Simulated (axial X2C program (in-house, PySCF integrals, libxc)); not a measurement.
**A two-component session on RbLi: properties at the nuclei**

Aim: properties at the nuclei of RbLi, with spin–orbit coupling in the Hamiltonian from the start.

The runs use an in-house X2C program for linear molecules on PySCF integrals; two-component X2C with atomic mean-field terms, Rb dyall-cv3z, Li dyall-cv3z.

All values are calculated.

### 1 Input

task.json

```json
{
 "zs": [
  37,
  3
 ],
 "q": 0,
 "bas": [
  "dyall-cv3z",
  "dyall-cv3z"
 ],
 "r0": 3.43,
 "levels": [
  "PBE0",
  "HF",
  "BHandHLYP",
  "B3LYP",
  "PBE50"
 ],
 "nst": 3
}
```

Keys: zs atomic numbers; q charge; bas basis sets; r0 starting distance in Å; levels methods (HF also brings MP2); nst determinants followed.

The run is started by

```console
python soeom.py task.json out
```

Nuclei are Gaussian, cores are contracted, and the Gaunt term is on.

### 2 Expectation values, lowest determinant

R = 3.524 Å. State: Ω = 0 (closed shell).

Output of the PBE0 run:

```text
two-component X2C + atomic mean field  PBE0
basis functions 169  fitting functions 860  grid points 5090
iter        total energy     max residual
   1      -2987.047249889     2.51e-01
   2      -2987.132981905     2.19e-03
   3      -2987.133077778     1.85e-03
   4      -2987.133138459     4.68e-04
   5      -2987.133139673     1.84e-04
   6      -2987.133140037     2.81e-05
   7      -2987.133140043     2.50e-05
   8      -2987.133140046     1.17e-06
converged
one-electron -4172.69193950  Coulomb 1273.18692622  exact exchange -25.36030602  xc functional -77.72495842  nuclear repulsion 16.66818116  atomic mean-field constant -1.21104348
```

The highest occupied spinor is 48% Li s, 39% Rb s, 7% Rb p.

```tsv
level	qzz Rb (a.u.)	qzz Li (a.u.)	μ (D)
PBE0	-0.15	0.00	-3.95
HF	-0.15	0.00	-5.10
BHandHLYP	-0.14	0.00	-3.75
B3LYP	-0.13	0.00	-3.14
PBE50	-0.17	0.00	-4.61
```

Eeff is the effective electric field on the electron dipole moment in this Ω state and Ws the scalar–pseudoscalar constant (defined with the proton number Z and per Ω); A∥ is the parallel hyperfine constant, which follows by multiplying with the nuclear g factor gI = μI/(I μN); qzz is the electric field gradient, eQq0 = 234.96 MHz × Q/barn × qzz; μ is positive if Li is the positive end. The operators were transformed with the bare-nucleus X2C matrices.

### 3 Expectation values, a higher determinant

R = 3.524 Å. State: Ω = 1 (unpaired: 2 × ω = 1/2), 0.77 eV above the lowest in the PBE0 search for states (made at or near this distance, with looser thresholds).

Output of the PBE0 run:

```text
two-component X2C + atomic mean field  PBE0
basis functions 169  fitting functions 860  grid points 5090
iter        total energy     max residual
   1      -2987.007000949     2.63e-01
   2      -2987.105813672     6.49e-03
   3      -2987.106011448     2.28e-03
   4      -2987.106075419     6.13e-04
   5      -2987.106078674     1.99e-04
   6      -2987.106079106     3.21e-05
   7      -2987.106079134     2.03e-05
   8      -2987.106079139     9.03e-06
converged
one-electron -4172.23813325  Coulomb 1272.76328206  exact exchange -25.36516866  xc functional -77.72319697  nuclear repulsion 16.66818116  atomic mean-field constant -1.21104348
```

The highest occupied spinor is 34% Rb s, 34% Li p, 18% Rb p.

```tsv
level	Eeff magnitude (GV/cm)	Ws magnitude Rb (kHz)	A∥/gI Rb (MHz)	qzz Rb (a.u.)	A∥/gI Li (MHz)	qzz Li (a.u.)	μ (D)
PBE0	0.352	0.163	907	-0.16	91.5	-0.01	-1.25
HF	0.152	0.0718	783	-0.11	97.2	0.00	0.53
BHandHLYP	0.263	0.123	974	-0.14	112	-0.01	-0.66
B3LYP	0.29	0.135	995	-0.17	107	-0.01	-1.10
PBE50	0.34	0.157	887	-0.13	92.8	-0.01	-0.95
```

### 4 Expectation values, a higher determinant

R = 3.524 Å. State: Ω = 2 (unpaired: ω = 1/2, ω = 3/2), 1.17 eV above the lowest in the PBE0 search for states (made at or near this distance, with looser thresholds).

Output of the PBE0 run:

```text
two-component X2C + atomic mean field  PBE0
basis functions 169  fitting functions 860  grid points 5090
iter        total energy     max residual
   1      -2987.003991759     2.53e-01
   2      -2987.089615337     2.18e-03
   3      -2987.089711103     1.56e-03
   4      -2987.089752540     5.30e-04
   5      -2987.089753936     2.14e-04
   6      -2987.089754274     5.36e-05
   7      -2987.089754354     2.81e-05
   8      -2987.089754376     1.37e-05
   9      -2987.089754380     4.79e-06
converged
one-electron -4171.79740121  Coulomb 1272.33913149  exact exchange -25.36678010  xc functional -77.72184225  nuclear repulsion 16.66818116  atomic mean-field constant -1.21104348
```

The highest occupied spinor is 62% Li p, 26% Rb p, 11% Rb d.

```tsv
level	Eeff magnitude (GV/cm)	Ws magnitude Rb (kHz)	A∥/gI Rb (MHz)	qzz Rb (a.u.)	A∥/gI Li (MHz)	qzz Li (a.u.)	μ (D)
PBE0	0.739	0.171	220	0.07	27.6	0.01	-5.70
HF	0.725	0.168	160	-0.01	29.1	0.01	-6.89
BHandHLYP	0.823	0.19	231	0.07	34.6	0.01	-5.77
B3LYP	0.753	0.174	257	0.09	32.8	0.01	-5.34
PBE50	0.776	0.18	200	0.05	28.1	0.01	-6.11
```

### 5 Results

| quantity | value |
| --- | --- |
| lowest state | Ω = 0 (closed shell) |
| qzz Rb (a.u.), PBE0 | -0.15 |
| qzz Li (a.u.), PBE0 | 0.00 |
| μ (D), PBE0 | -3.95 |
| higher state | Ω = 1 (unpaired: 2 × ω = 1/2) |
| Eeff magnitude (GV/cm), PBE0, higher state | 0.352 |
| Ws magnitude Rb (kHz), PBE0, higher state | 0.163 |
| A∥/gI Rb (MHz), PBE0, higher state | 907 |
| qzz Rb (a.u.), PBE0, higher state | -0.16 |
| higher state | Ω = 2 (unpaired: ω = 1/2, ω = 3/2) |
| Eeff magnitude (GV/cm), PBE0, higher state | 0.739 |
| Ws magnitude Rb (kHz), PBE0, higher state | 0.171 |
| A∥/gI Rb (MHz), PBE0, higher state | 220 |
| qzz Rb (a.u.), PBE0, higher state | 0.07 |

The expectation values come from single determinants. Eeff is the effective electric field on the electron dipole moment in this Ω state and Ws the scalar–pseudoscalar constant (defined with the proton number Z and per Ω); A∥ is the parallel hyperfine constant, which follows by multiplying with the nuclear g factor gI = μI/(I μN); qzz is the electric field gradient, eQq0 = 234.96 MHz × Q/barn × qzz; μ is positive if Li is the positive end. The operators were transformed with the bare-nucleus X2C matrices.

Time and hardware: 3 timed runs behind this (inputs of 2 atoms) needed 3.6 to 5.5 s of wall time each, on one thread of Intel Xeon Platinum 8259CL (Skylake/Cascade Lake). The hosts were shared with other jobs, which can slow a run.
